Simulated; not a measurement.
**SnBi3: one candidate structure**

Where does SnBi3 go from the start given, Cu3Au (L1_2) type (Pm-3m, No. 221)?

Program: an electronic-structure code. Level of theory: DFT PBE, scalar-relativistic, plane waves, PAW. These are calculated values, not measurements.

### Step 1. The system as given

Symmetry: Pm-3m, No. 221, cubic system. The conventional cell has a = 4.963 Å, b = 4.963 Å, c = 4.963 Å, α = 90.00°, β = 90.00°, γ = 90.00°. Around Sn (site symmetry m-3m) lie 12 Bi at 3.51 Å. Around Bi (site symmetry 4/mmm) lie 4 Sn at 3.51 Å and 8 Bi at 3.51 Å.

As a file:

```xyz
4
Lattice="4.9625 0.0000 0.0000 0.0000 4.9625 0.0000 0.0000 0.0000 4.9625" Properties=species:S:1:pos:R:3 pbc="T T T"
Sn    0.0000    0.0000    0.0000
Bi    0.0000    2.4813    2.4813
Bi    2.4813    0.0000    2.4813
Bi    2.4813    2.4813    0.0000
```

### Step 2. Probe: one point at the start

input.yaml reads:

```yaml
crystal:
  lattice:
    - [4.9625181341, 0.0, 0.0]
    - [0.0, 4.9625181341, 0.0]
    - [0.0, 0.0, 4.9625181341]
  atoms:
    - { symbol: Sn, position: [0.0, 0.0, 0.0] }
    - { symbol: Bi, position: [0.0, 0.5, 0.5] }
    - { symbol: Bi, position: [0.5, 0.0, 0.5] }
    - { symbol: Bi, position: [0.5, 0.5, 0.0] }
basis:
  ecutwfc: 420
kpoints:
  mp_grid: { grid: [4, 4, 4] }
hamiltonian:
  xc: pbe
scf:
  occupations: { method: gaussian, width: 0.1 }
  lower_state_search: "off"
output:
  forces: true
  stress: true
  eigenvalues: true
```

On the command line:

```
$ dft run input.yaml --threads 1 --pin off --max-ram 2560MiB --backend cpu --events-out ev --progress --plain --runs-dir out
```

Standard output:

```text
[... 32 lines left out ...]
SCF 1 converged in 7 iterations: F = -43213.251492 eV  dr2 = 4.82e-9
SCF converged after 7 iterations
Free energy (F): -43213.251492 eV
Harris-Foulkes:  -43213.251492 eV  (|F-HF|=3.64e-10)
Internal energy: -43213.241003 eV  (E = F + TS)
E sigma→0 (E₀):  -43213.246248 eV
Entropy (-TS):   -0.010489 eV (-2.622 meV/atom)
Fermi energy:    11.328490 eV
--- Per-component energies (eV) ---
  E_band       = -336.999718
  E_kinetic    = 1091.843562
  E_local      = -5063.489780  (includes V_loc(G=0)·N_el)
  E_nonlocal   = 1646.423612
  E_hartree    = 1863.034469
  E_xc         = -837.685210
  E_vxc        = -530.028308  (∫ρ·V_xc dr)
  E_paw        = -36122.093415  (= ΣΔE_a)
  E_vpaw       = -1207.812922  (= ΣTr[D̂ρ^β])
  E_aug_tail   = -0.001297  (compensation charges beyond the density's cutoff)
  E_ewald      = -5791.272945
  E_smearing   = -0.010489  (= −TS)
  E_closure    = 0.000000  (closes the sum)
  Σ components = -43213.251492   (vs F -43213.251492, Δ=0.00e0)
--- Forces (eV/Å), atoms counted from 1 ---
  atom   1  Sn    -0.00000000    -0.00000000    -0.00000000
  atom   2  Bi     0.00000000    -0.00000000     0.00000000
  atom   3  Bi    -0.00000000    -0.00000000     0.00000000
  atom   4  Bi     0.00000000     0.00000000    -0.00000000
  max |Σ_I F_I| component: 6.93e-29 eV/Å
--- Stress (GPa, compression-positive) ---
        1.290949       0.000000       0.000000
        0.000000       1.290949      -0.000000
        0.000000       0.000000       1.290949
  P = ⅓ Tr σ = 1.2909 GPa (12.909 kbar)
--- Band table (eV; the first three rows and the last of 10) ---
  k-point 0: bands = ["-11.6175", "-11.6175", "-11.6175", "-11.6032", "-11.5198", "-11.5198", "-11.4785", "-11.4785", "-11.4785", "-11.4728", "-11.4728", "-11.3958", "-11.3956", "-11.3956", "-11.3956", "-10.4031", "-10.4031", "-10.3978", "-10.3978", "-10.3978", "-1.7609", "1.9338", "1.9338", "5.2876", "7.1709", "7.1709", "7.1709", "11.9631", "11.9631", "11.9631", "12.3668", "12.3668", "12.3668", "15.6067", "15.6067", "15.9082"]
  k-point 1: bands = ["-11.6139", "-11.5866", "-11.5866", "-11.5858", "-11.5174", "-11.5035", "-11.4878", "-11.4819", "-11.4768", "-11.4768", "-11.4719", "-11.4280", "-11.4280", "-11.4105", "-11.3957", "-10.4040", "-10.4031", "-10.4025", "-10.4025", "-10.3980", "-1.4224", "1.1323", "1.9753", "4.8381", "7.6124", "7.6124", "9.0373", "10.7905", "10.7905", "11.0066", "11.3481", "12.6212", "12.6212", "15.0957", "15.7408", "15.7408"]
  k-point 2: bands = ["-11.6100", "-11.5589", "-11.5172", "-11.5172", "-11.5138", "-11.5134", "-11.5056", "-11.5056", "-11.4856", "-11.4777", "-11.4715", "-11.4682", "-11.4682", "-11.4341", "-11.3956", "-10.4071", "-10.4071", "-10.4049", "-10.4031", "-10.3982", "-0.7151", "0.0224", "2.0184", "4.7336", "8.6908", "8.6908", "9.1210", "9.1210", "10.3794", "10.5800", "12.0588", "12.2840", "13.6155", "13.6155", "14.1836", "14.1836"]
  k-point 9: bands = ["-11.5666", "-11.5666", "-11.5666", "-11.5475", "-11.5475", "-11.5475", "-11.5345", "-11.4815", "-11.4815", "-11.4815", "-11.4581", "-11.4581", "-11.4025", "-11.4025", "-11.4025", "-10.4056", "-10.4056", "-10.4056", "-10.3985", "-10.3985", "0.7824", "0.7824", "0.7824", "4.4470", "6.0935", "6.4234", "6.4234", "6.4234", "14.9600", "14.9600", "15.0634", "15.0634", "15.0634", "15.7493", "15.7493", "15.7493"]
```

Run time: 2.9 s. Hardware: 1 thread of Arm Neoverse V2, shared host; peak memory 0.36 GiB.

From the probe: pressure 1.3 GPa, largest force 0.00 eV/Å, gap on this mesh none (metal). The gap decides the next run's mesh: 10×10×10 points.

### Step 3. Relaxing cell and atoms

input.yaml: that of step 2 with these lines changed.

```diff
@@ -13,3 +13,3 @@
 kpoints:
-  mp_grid: { grid: [4, 4, 4] }
+  mp_grid: { grid: [10, 10, 10] }
 hamiltonian:
@@ -18,3 +18,2 @@
   occupations: { method: gaussian, width: 0.1 }
-  lower_state_search: "off"
 output:
@@ -23 +22,6 @@
   eigenvalues: true
+relax:
+  adjacent_minimum: "off"
+  f_tol: 0.01
+  max_steps: 80
+  cell: { stress_tol: 0.05 }
```

On the command line:

```
$ dft run input.yaml --threads 1 --pin off --max-ram 2560MiB --backend cpu --events-out ev --progress --plain --runs-dir out
```

Standard output:

```text
Warning: RAYON_NUM_THREADS=1 ignored (pool sized by the plan → 1); use --threads N
Engine: dft, aarch64-unknown-linux-gnu
Pseudopotentials: kind: paw
Pseudopotential: Sn, paw, valence charge 14, recommended cutoff 420 eV (normal), Sn.paw
Pseudopotential: Bi, paw, valence charge 15, recommended cutoff 420 eV (normal), Bi.paw
Functional definition: PBE
  parameter kappa = 0.804
  parameter beta = 0.06672455060314922
  exchange = pbe_x(kappa = kappa, mu = beta*pi^2/3)
  correlation = pbe_c(beta = beta)
Crystal: 4 atoms, lattice volume = 122.210 Å³
Basis set: ecut = 420 eV, 2373 PW (Γ), exchange–correlation on 72×72×72 points (8 copies of the dense FFT grid, shifted against one another)
Bands: 36, of which v1, the nominal top of the filled ones, is band 30 counted from 1 (29 counted from 0)
Symmetry: 48 space group operations
Space group: Pm-3m (ITA 221), of the structure as read, at distance tolerance 5.0e-5 Å
k-points: 56 of 1000
Non-local potential: Sn, projectors of the file, l = 0: 2, l = 1: 2, l = 2: 2, l = 3: 2
Non-local potential: Bi, projectors of the file, l = 0: 2, l = 1: 2, l = 2: 2, l = 3: 2
PAW form: soft (Blöchl's): semilocal exchange-correlation on the pseudo side does not see the compensation charge
PAW one-centre angular grid: Sn, 590 points (default); XC on 64 Gauss nodes
PAW one-centre angular grid: Bi, 590 points (default); XC on 64 Gauss nodes
Initial density: superposition of atomic densities (neutral atoms: chi_scale 0, normalization atom), corrected by the library's trained network
Initial wavefunctions: pseudopotential atomic-orbital guess
Functional: x = pbe(κ = 0.804, μ = 0.2195149727645171), c = pbe(β = 0.06672455060314922)
SCF iter   1: F=—  HF=-43213.309060 eV  |F-HF|=—  |Δ(HF+E_count)|=         —  Δρ=1.31e-3  dr2=3.08e-3  ethr=1.77e-3  ⟨swp⟩=6.8  Hψ=8988  notcnv=0
preconditioner: auto → Kerker (q_TF=auto, 2.416 Å⁻¹)  [metal: Δε(μ)=0.028 eV  Ē_g=19.444 eV  σ=0.100 eV  W_gap=0.16  n_scr=26 (ndim 8)  ℏωp=25.8 eV  f_vac=0.000  D(μ)=2.55/eV (n_scr^D=18)]
SCF iter   2: F=—  HF=-43213.307961 eV  |F-HF|=—  |Δ(HF+E_count)|=   1.10e-3  Δρ=8.07e-4  dr2=1.27e-3  ethr=5.22e-6  ⟨swp⟩=2.0  Hψ=4052  notcnv=0  defer=1
SCF iter   3: F=—  HF=-43213.307808 eV  |F-HF|=—  |Δ(HF+E_count)|=   1.53e-4  Δρ=2.06e-4  dr2=9.75e-5  ethr=2.14e-6  ⟨swp⟩=2.0  Hψ=2349  notcnv=0  defer=1
SCF iter   4: F=—  HF=-43213.307727 eV  |F-HF|=—  |Δ(HF+E_count)|=   8.10e-5  Δρ=7.88e-5  dr2=1.07e-5  ethr=1.65e-7  ⟨swp⟩=2.5  Hψ=3069  notcnv=0  defer=1
SCF iter   5: F=—  HF=-43213.307728 eV  |F-HF|=—  |Δ(HF+E_count)|=   5.35e-7  Δρ=2.44e-5  dr2=8.61e-7  ethr=1.81e-8  ⟨swp⟩=2.0  Hψ=3384  notcnv=0  defer=1
SCF iter   6: F=-43213.307727 eV  HF=-43213.307727 eV  |F-HF|=1.87e-9  |Δ(HF+E_count)|=   3.09e-8  Δρ=4.60e-6  dr2=2.40e-8  ethr=1.69e-10  ⟨swp⟩=7.7  Hψ=10227  notcnv=0
SCF 1 converged in 6 iterations: F = -43213.307727 eV  dr2 = 2.40e-8
relax step   1: F+E_penalty+E_count = -43213.30772749 eV  Δ(F+E_penalty+E_count) = +0.000e0 eV  max|allowed force component| = 1.028e-28 eV/Å  Δτ_max = 0.0000 Å  P = +0.952 GPa  Ω = 122.210 Å³  (6 SCF iters, dr2 threshold 1.00e-7 eV, accepted)
Crystal: 4 atoms, lattice volume = 125.343 Å³
Basis set: ecut = 420 eV, 2469 PW (Γ), exchange–correlation on 72×72×72 points (8 copies of the dense FFT grid, shifted against one another)
Initial density: handed on by an earlier stage of this run
Initial wavefunctions: those handed on with the density
iter 1 solved again at ethr=6.35e-7 eV; its pass at ethr=3.10e-3 eV (dr2=3.75e-4 eV) is discarded
SCF iter   1: F=—  HF=-43213.313081 eV  |F-HF|=—  |Δ(HF+E_count)|=         —  Δρ=3.11e-4  dr2=3.66e-4  ethr=6.35e-7  ⟨swp⟩=3.0  Hψ=12395  notcnv=0
preconditioner: auto → Kerker (q_TF=auto, 2.406 Å⁻¹)  [metal: Δε(μ)=0.036 eV  Ē_g=19.351 eV  σ=0.100 eV  W_gap=0.20  n_scr=26 (ndim 8)  ℏωp=25.5 eV  f_vac=0.000  D(μ)=2.49/eV (n_scr^D=18)]
SCF iter   2: F=—  HF=-43213.312979 eV  |F-HF|=—  |Δ(HF+E_count)|=   1.02e-4  Δρ=1.98e-4  dr2=1.59e-4  ethr=6.20e-7  ⟨swp⟩=1.0  Hψ=2016  notcnv=0
SCF iter   3: F=—  HF=-43213.312941 eV  |F-HF|=—  |Δ(HF+E_count)|=   3.80e-5  Δρ=2.67e-5  dr2=1.52e-6  ethr=2.69e-7  ⟨swp⟩=2.0  Hψ=2374  notcnv=0
SCF iter   4: F=-43213.312941 eV  HF=-43213.312941 eV  |F-HF|=5.31e-8  |Δ(HF+E_count)|=   1.36e-7  Δρ=1.06e-5  dr2=2.26e-7  ethr=6.78e-10  ⟨swp⟩=7.2  Hψ=8846  notcnv=0
SCF 2 converged in 4 iterations: F = -43213.312941 eV  dr2 = 2.26e-7
relax step   2: F+E_penalty+E_count = -43213.31294125 eV  Δ(F+E_penalty+E_count) = -5.214e-3 eV  max|allowed force component| = 1.870e-29 eV/Å  Δτ_max = 0.0000 Å  P = -0.325 GPa  Ω = 125.343 Å³  energy of the carried Pulay correction = -6.192e-4 eV  (4 SCF iters, dr2 threshold 4.00e-7 eV, accepted)
Crystal: 4 atoms, lattice volume = 124.530 Å³
iter 1 solved again at ethr=1.65e-7 eV; its pass at ethr=3.10e-3 eV (dr2=9.75e-5 eV) is discarded
SCF iter   1: F=—  HF=-43213.314015 eV  |F-HF|=—  |Δ(HF+E_count)|=         —  Δρ=8.10e-5  dr2=2.39e-5  ethr=1.65e-7  ⟨swp⟩=3.0  Hψ=9934  notcnv=0
preconditioner: auto → Kerker (q_TF=auto, 2.409 Å⁻¹)  [metal: Δε(μ)=0.038 eV  Ē_g=19.370 eV  σ=0.100 eV  W_gap=0.21  n_scr=26 (ndim 8)  ℏωp=25.6 eV  f_vac=0.000  D(μ)=2.51/eV (n_scr^D=18)]
SCF iter   2: F=—  HF=-43213.313962 eV  |F-HF|=—  |Δ(HF+E_count)|=   5.35e-5  Δρ=5.08e-5  dr2=1.02e-5  ethr=4.05e-8  ⟨swp⟩=1.0  Hψ=2016  notcnv=0
SCF iter   3: F=-43213.313959 eV  HF=-43213.313959 eV  |F-HF|=1.48e-8  |Δ(HF+E_count)|=   2.59e-6  Δρ=6.19e-6  dr2=6.81e-8  ethr=4.49e-10  ⟨swp⟩=6.0  Hψ=9735  notcnv=0
SCF 3 converged in 3 iterations: F = -43213.313959 eV  dr2 = 6.81e-8
relax step   3: F+E_penalty+E_count = -43213.31395930 eV  Δ(F+E_penalty+E_count) = -1.018e-3 eV  max|allowed force component| = 2.107e-29 eV/Å  Δτ_max = 0.0000 Å  P = -0.011 GPa  Ω = 124.530 Å³  energy of the carried Pulay correction = -4.600e-4 eV  (3 SCF iters, dr2 threshold 2.65e-7 eV, accepted)
Initial wavefunctions: pseudopotential atomic-orbital guess (no wavefunctions were taken with the density)
iter 1 solved again at ethr=2.42e-8 eV; its pass at ethr=3.10e-3 eV (dr2=1.43e-5 eV) is discarded
SCF iter   1: F=—  HF=-43213.314312 eV  |F-HF|=—  |Δ(HF+E_count)|=         —  Δρ=1.19e-4  dr2=5.33e-7  ethr=2.42e-8  ⟨swp⟩=4.0  Hψ=15470  notcnv=0
preconditioner: auto → Kerker (q_TF=auto, 2.409 Å⁻¹)  [metal: Δε(μ)=0.039 eV  Ē_g=19.371 eV  σ=0.100 eV  W_gap=0.21  n_scr=26 (ndim 8)  ℏωp=25.6 eV  f_vac=0.000  D(μ)=2.51/eV (n_scr^D=18)]
SCF iter   2: F=—  HF=-43213.314377 eV  |F-HF|=—  |Δ(HF+E_count)|=   6.49e-5  Δρ=6.06e-5  dr2=1.54e-7  ethr=9.04e-10  ⟨swp⟩=2.1  Hψ=2311  notcnv=0
SCF iter   3: F=—  HF=-43213.314411 eV  |F-HF|=—  |Δ(HF+E_count)|=   3.40e-5  Δρ=1.75e-6  dr2=4.24e-9  ethr=2.60e-10  ⟨swp⟩=2.2  Hψ=2428  notcnv=0
SCF iter   4: F=—  HF=-43213.314411 eV  |F-HF|=—  |Δ(HF+E_count)|=   5.69e-9  Δρ=9.38e-7  dr2=1.09e-9  ethr=7.19e-12  ⟨swp⟩=2.0  Hψ=2553  notcnv=0
SCF iter   5: F=—  HF=-43213.314411 eV  |F-HF|=—  |Δ(HF+E_count)|=   4.51e-9  Δρ=2.32e-7  dr2=7.14e-11  ethr=1.85e-12  ⟨swp⟩=2.0  Hψ=2820  notcnv=0
SCF iter   6: F=-43213.314411 eV  HF=-43213.314411 eV  |F-HF|=1.46e-11  |Δ(HF+E_count)|=  2.91e-11  Δρ=8.96e-8  dr2=7.13e-12  ethr=1.00e-12  ⟨swp⟩=5.8  Hψ=8242  notcnv=0
SCF 4 converged in 6 iterations: F = -43213.314411 eV  dr2 = 7.13e-12
relax step   4: F+E_penalty+E_count = -43213.31441132 eV  Δ(F+E_penalty+E_count) = -4.520e-4 eV  max|allowed force component| = 1.050e-29 eV/Å  Δτ_max = 0.0000 Å  P = -0.013 GPa  Ω = 124.530 Å³  stress off target by 1.28e-2 GPa  SCF on the basis re-selected at this cell (its energy is not comparable with the rows above)  (6 SCF iters)
basis re-selected at this cell: Δ(F+E_penalty+E_count) = -4.520e-4 eV, ΔP = -0.002 GPa vs the last step (what re-selecting the basis moved, of the pressure what is left beyond the Pulay correction that the steps carried, after the strain that the cell walked since its last selection, with what the two solves' SCF thresholds leave and, on support functions, any second-order correction that the steps lacked; it is no measure of the basis error at this ecutwfc). This SCF's stress stands 1.28e-2 GPa from its target on what of the cell is left free (relax.cell.stress_tol is 5.00e-2 GPa) and its largest allowed force component is 1.05e-29 eV/Å (relax.f_tol is 1.00e-2 eV/Å): within both
SCF converged after 6 iterations
Free energy (F): -43213.314411 eV
Harris-Foulkes:  -43213.314411 eV  (|F-HF|=1.46e-11)
Internal energy: -43213.301880 eV  (E = F + TS)
E sigma→0 (E₀):  -43213.308145 eV
Entropy (-TS):   -0.012532 eV (-3.133 meV/atom)
Fermi energy:    11.211298 eV
--- Per-component energies (eV) ---
  E_band       = -353.784945
  E_kinetic    = 1090.373807
  E_local      = -5118.472064  (includes V_loc(G=0)·N_el)
  E_nonlocal   = 1646.684145
  E_hartree    = 1882.497381
  E_xc         = -836.931162
  E_vxc        = -529.027507  (∫ρ·V_xc dr)
  E_paw        = -36122.371272  (= ΣΔE_a)
  E_vpaw       = -1208.336812  (= ΣTr[D̂ρ^β])
  E_aug_tail   = -0.001277  (compensation charges beyond the density's cutoff)
  E_ewald      = -5755.081438
  E_smearing   = -0.012532  (= −TS)
  E_closure    = 0.000000  (closes the sum)
  Σ components = -43213.314411   (vs F -43213.314411, Δ=0.00e0)
--- Forces (eV/Å), atoms counted from 1 ---
  atom   1  Sn     0.00000000    -0.00000000    -0.00000000
  atom   2  Bi     0.00000000    -0.00000000    -0.00000000
  atom   3  Bi     0.00000000     0.00000000    -0.00000000
  atom   4  Bi     0.00000000     0.00000000     0.00000000
  max |Σ_I F_I| component: 2.53e-29 eV/Å
--- Stress (GPa, compression-positive) ---
       -0.012823       0.000000       0.000000
        0.000000      -0.012823      -0.000000
        0.000000      -0.000000      -0.012823
  P = ⅓ Tr σ = -0.0128 GPa (-0.128 kbar)
--- Band table (eV; the first three rows and the last of 56) ---
  k-point 0: bands = ["-11.9546", "-11.9546", "-11.9546", "-11.9389", "-11.8650", "-11.8650", "-11.8242", "-11.8242", "-11.8242", "-11.8179", "-11.8179", "-11.7501", "-11.7475", "-11.7475", "-11.7475", "-10.5453", "-10.5453", "-10.5411", "-10.5411", "-10.5411", "-1.9593", "1.5828", "1.5828", "5.0646", "6.9581", "6.9581", "6.9581", "11.6350", "11.6350", "11.6350", "12.0827", "12.0827", "12.0827", "15.2991", "15.2991", "15.5682"]
  k-point 1: bands = ["-11.9540", "-11.9498", "-11.9498", "-11.9362", "-11.8646", "-11.8624", "-11.8247", "-11.8239", "-11.8239", "-11.8202", "-11.8177", "-11.7526", "-11.7526", "-11.7524", "-11.7475", "-10.5454", "-10.5452", "-10.5418", "-10.5418", "-10.5411", "-1.9059", "1.4451", "1.5901", "4.9144", "7.0280", "7.0280", "7.3461", "11.4112", "11.4690", "11.4690", "11.8332", "12.0342", "12.0342", "15.4372", "15.6958", "15.9100"]
  k-point 2: bands = ["-11.9524", "-11.9358", "-11.9358", "-11.9283", "-11.8635", "-11.8550", "-11.8271", "-11.8263", "-11.8233", "-11.8233", "-11.8174", "-11.7673", "-11.7673", "-11.7591", "-11.7475", "-10.5457", "-10.5451", "-10.5436", "-10.5436", "-10.5412", "-1.7475", "1.0736", "1.6095", "4.6961", "7.2360", "7.2360", "8.2264", "10.8806", "10.8806", "10.9481", "11.3308", "12.1691", "12.1691", "15.1945", "15.7120", "15.7120"]
  k-point 55: bands = ["-11.9064", "-11.9064", "-11.9064", "-11.8907", "-11.8907", "-11.8907", "-11.8768", "-11.8258", "-11.8258", "-11.8258", "-11.8057", "-11.8057", "-11.7551", "-11.7551", "-11.7551", "-10.5475", "-10.5475", "-10.5475", "-10.5410", "-10.5410", "0.4773", "0.4773", "0.4773", "4.2748", "5.8808", "6.2377", "6.2377", "6.2377", "14.5445", "14.5445", "14.6499", "14.6499", "14.6499", "15.4172", "15.4172", "15.4172"]
--- Relaxed structure (3 steps of the walk, 3 accepted, 1 SCFs on fresh bases) ---
  F+E_penalty+E_count = -43213.31441132 eV   max|allowed force component| = 1.050e-29 eV/Å   (the final SCF, on the basis selected at the relaxed cell)
  cell:  # Å, volume = 124.5300 Å³
    - [4.993725513026164, 4.49383653690355e-34, -5.135813185032629e-34]
    - [5.7777898331617076e-34, 4.993725513026164, 0.0]
    - [-3.851859888774472e-34, 0.0, 4.993725513026164]
  atoms:
    - { symbol: Sn, position: [-2.9855431230824616e-46, 4.0426593338158285e-37, -4.0426593338346715e-37] }
    - { symbol: Bi, position: [8.382324683791144e-47, 0.5, 0.5] }
    - { symbol: Bi, position: [0.5, 4.042659334170611e-37, 0.5] }
    - { symbol: Bi, position: [0.5, 0.5, -2.2023581211159692e-48] }
```

It took 59 s on 1 thread of Arm Neoverse V2, shared host; peak memory 0.49 GiB.

Relaxation path:

```csv
step,energy from step 1 (eV/cell),largest force component (eV/Å),pressure (GPa),volume (Å³)
1,0.0000,0.0000,0.95,122.21
2,-0.0052,0.0000,-0.33,125.34
3,-0.0062,0.0000,-0.01,124.53
4,-0.0067,0.0000,-0.01,124.53
```

Step 1 is the start. Step 4 repeats the geometry before it on a plane-wave basis chosen anew for that cell, so its energy need not be comparable with the rows above.

|  | before | after | change |
| --- | --- | --- | --- |
| a (Å) | 4.963 | 4.994 | +0.6 % |
| b (Å) | 4.963 | 4.994 | +0.6 % |
| c (Å) | 4.963 | 4.994 | +0.6 % |
| volume (Å³/atom) | 30.55 | 31.13 | +1.9 % |
| shortest distance (Å) | 3.509 | 3.531 | +0.6 % |
| space group (0.01 Å) | Pm-3m | Pm-3m | same |

Forces and stress were held to the start's 48 operations: a distortion of lower symmetry was not tested.

[end of part 1 of 2]
